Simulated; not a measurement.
# C3H8Te (SMILES CC(C)[TeH]): SVWN5/def2-SVP (core potential)

Aim: the vertical ionisation energy of C3H8Te at SVWN5/def2-SVP (core potential), from 2 runs. 

Program for the calculation: unnamed code.

27 further runs of the same task are left out: 27 set aside as unsound or not needed. Runs told in other sessions of the task aren't counted.

### Step 1. Starting point

C3H8Te: 12 atoms, total charge 0, spin state singlet. SMILES: `CC(C)[TeH]`. The shape is that of a PBE0-D4/def2-TZVP optimisation. This is one conformer, not always the lowest.

Bond lengths: C1–C2 1.516 Å, C2–C3 1.513 Å, C2–Te4 2.171 Å, C1–H5 1.092 Å, C1–H6 1.094 Å, C1–H7 1.095 Å, C2–H8 1.091 Å, C3–H9 1.093 Å, C3–H10 1.091 Å, C3–H11 1.097 Å, Te4–H12 1.659 Å. Some angles: C1–C2–C3 112.6°, C1–C2–Te4 107.5°, C3–C2–Te4 111.6°, C1–C2–H8 109.7°, C3–C2–H8 110.4°, Te4–C2–H8 104.6°, C2–C1–H5 112.2°, C2–C1–H6 111.3°, C2–C1–H7 109.8°, C2–C3–H9 111.1°.

### Step 2. The energy at SVWN5/def2-SVP (core potential)

in.yaml reads:

```yaml
basis:
  gaussian: {orbitals: def2-SVP}
crystal:
  periodic: [false, false, false]
  atoms:
    - symbol: C
      position_ang: [-0.017800, 0.784000, -1.235700]
    - symbol: C
      position_ang: [0.062100, -0.336600, -0.217200]
    - symbol: C
      position_ang: [0.596700, 0.130200, 1.119500]
    - symbol: Te
      position_ang: [-1.924600, -1.192400, -0.030700]
    - symbol: H
      position_ang: [-0.376900, 0.434100, -2.206000]
    - symbol: H
      position_ang: [-0.680400, 1.584100, -0.893700]
    - symbol: H
      position_ang: [0.975100, 1.220700, -1.384500]
    - symbol: H
      position_ang: [0.676400, -1.148500, -0.609900]
    - symbol: H
      position_ang: [-0.039800, 0.908700, 1.546900]
    - symbol: H
      position_ang: [0.661300, -0.685200, 1.841800]
    - symbol: H
      position_ang: [1.603100, 0.546700, 0.991900]
    - symbol: H
      position_ang: [-1.458300, -2.300900, 1.111600]
hamiltonian: {xc: {name: SVWN5}}
accuracy: high
output: {orbitals: {seedname: orbitals}}
```

The run is started by

```
$ dft run in.yaml --threads 1 --pin off --max-ram 2610MiB --events-out events.jsonl --progress --plain --runs-dir runs
```

Output:

```text
Warning: RAYON_NUM_THREADS=1 ignored (pool sized by the plan → 1); use --threads N
Functional definition: SVWN5
  name "SVWN5"
  exchange = slater_x
  correlation = vwn5_c
2778 factors; integrals over basis functions are off by at most 3.3e-9 eV
mean field evaluation 1: about -10476.8776 eV, gradient 7.2e1 eV
mean field evaluation 2: about -10408.3577 eV, gradient 1.6e2 eV
mean field evaluation 4: about -10489.7245 eV, gradient 1.9e1 eV
mean field evaluation 8: about -10490.6893 eV, gradient 7.3e-1 eV
mean field evaluation 16: about -10490.6910 eV, gradient 2.0e-4 eV
mean field -10490.69097922 eV, -385.5257826407 hartree, gradient 5.4e-8 eV, S^2 0.000000; 0 other end points of the search recorded, 0 dependent functions left out
reference -10490.69098260 eV, -385.5257827649 hartree; 25, 25 occupied and 83, 83 virtual orbitals, 2778 factors
Total energy: -10490.69098260 eV, -385.5257827649 hartree
```

Run time: 9.6 s. Hardware: 1 thread of Arm Neoverse V1, shared host; peak memory 0.35 GiB.

### Step 3. The doublet cation

run.yaml reads:

```yaml
crystal:
  periodic: [false, false, false]
  atoms:
    - {symbol: C, position_ang: [-0.017800, 0.784000, -1.235700]}
    - {symbol: C, position_ang: [0.062100, -0.336600, -0.217200]}
    - {symbol: C, position_ang: [0.596700, 0.130200, 1.119500]}
    - {symbol: Te, position_ang: [-1.924600, -1.192400, -0.030700]}
    - {symbol: H, position_ang: [-0.376900, 0.434100, -2.206000]}
    - {symbol: H, position_ang: [-0.680400, 1.584100, -0.893700]}
    - {symbol: H, position_ang: [0.975100, 1.220700, -1.384500]}
    - {symbol: H, position_ang: [0.676400, -1.148500, -0.609900]}
    - {symbol: H, position_ang: [-0.039800, 0.908700, 1.546900]}
    - {symbol: H, position_ang: [0.661300, -0.685200, 1.841800]}
    - {symbol: H, position_ang: [1.603100, 0.546700, 0.991900]}
    - {symbol: H, position_ang: [-1.458300, -2.300900, 1.111600]}
basis:
  gaussian:
    orbitals: def2-SVP
accuracy: high
output: {orbitals: {seedname: orbitals}}
hamiltonian:
  xc: {name: SVWN5}
total_charge: 1
magnetization:
  spin_polarized: true
  initial_magnetization: 1
```

The run is started by

```
$ dft run run.yaml --threads 1 --pin off --max-ram 2610MiB --events-out events.jsonl --progress --plain --runs-dir runs
```

Output:

```text
Warning: RAYON_NUM_THREADS=1 ignored (pool sized by the plan → 1); use --threads N
[... 4 set-up lines as earlier in the session ...]
2778 factors; integrals over basis functions are off by at most 3.3e-9 eV
mean field evaluation 1: about -10454.4918 eV, gradient 7.1e1 eV
mean field evaluation 2: about -10276.4183 eV, gradient 1.6e2 eV
mean field evaluation 4: about -10479.6737 eV, gradient 2.2e1 eV
mean field evaluation 8: about -10482.4643 eV, gradient 3.0e-1 eV
mean field evaluation 16: about -10482.4649 eV, gradient 1.3e-4 eV
mean field evaluation 32: about -10482.3384 eV, gradient 2.8e0 eV
mean field -10482.46488647 eV, -385.2234793078 hartree, gradient 8.9e-9 eV, S^2 0.751443; 3 other end points of the search recorded, 0 dependent functions left out
reference -10482.46488962 eV, -385.2234794237 hartree; 25, 24 occupied and 83, 84 virtual orbitals, 2778 factors
Total energy: -10482.46488962 eV, -385.2234794237 hartree
```

It took 13 s on 1 thread of Arm Neoverse V1, shared host; peak memory 0.41 GiB.

### Step 4. What came out

At SVWN5/def2-SVP (core potential):

| quantity | value |
| --- | --- |
| singlet C3H8Te: total energy | -385.52578 Eh |
| singlet C3H8Te: HOMO energy | -4.93 eV |
| singlet C3H8Te: LUMO energy | -1.39 eV |
| singlet C3H8Te: HOMO–LUMO gap | 3.54 eV |
| doublet cation: total energy | -385.22348 Eh |
| doublet cation: HOMO energy (highest over α and β) | -12.43 eV |
| doublet cation: LUMO energy (lowest over α and β) | -11.48 eV |
| doublet cation: ⟨S²⟩ | 0.751 |
| vertical ionisation energy (to the doublet cation) | 8.226 eV |

What this shows: Removing an electron at fixed nuclei costs 8.23 eV (190 kcal/mol). −ε(HOMO) before ionisation, 4.93 eV, is 3.29 eV below this ionisation energy.
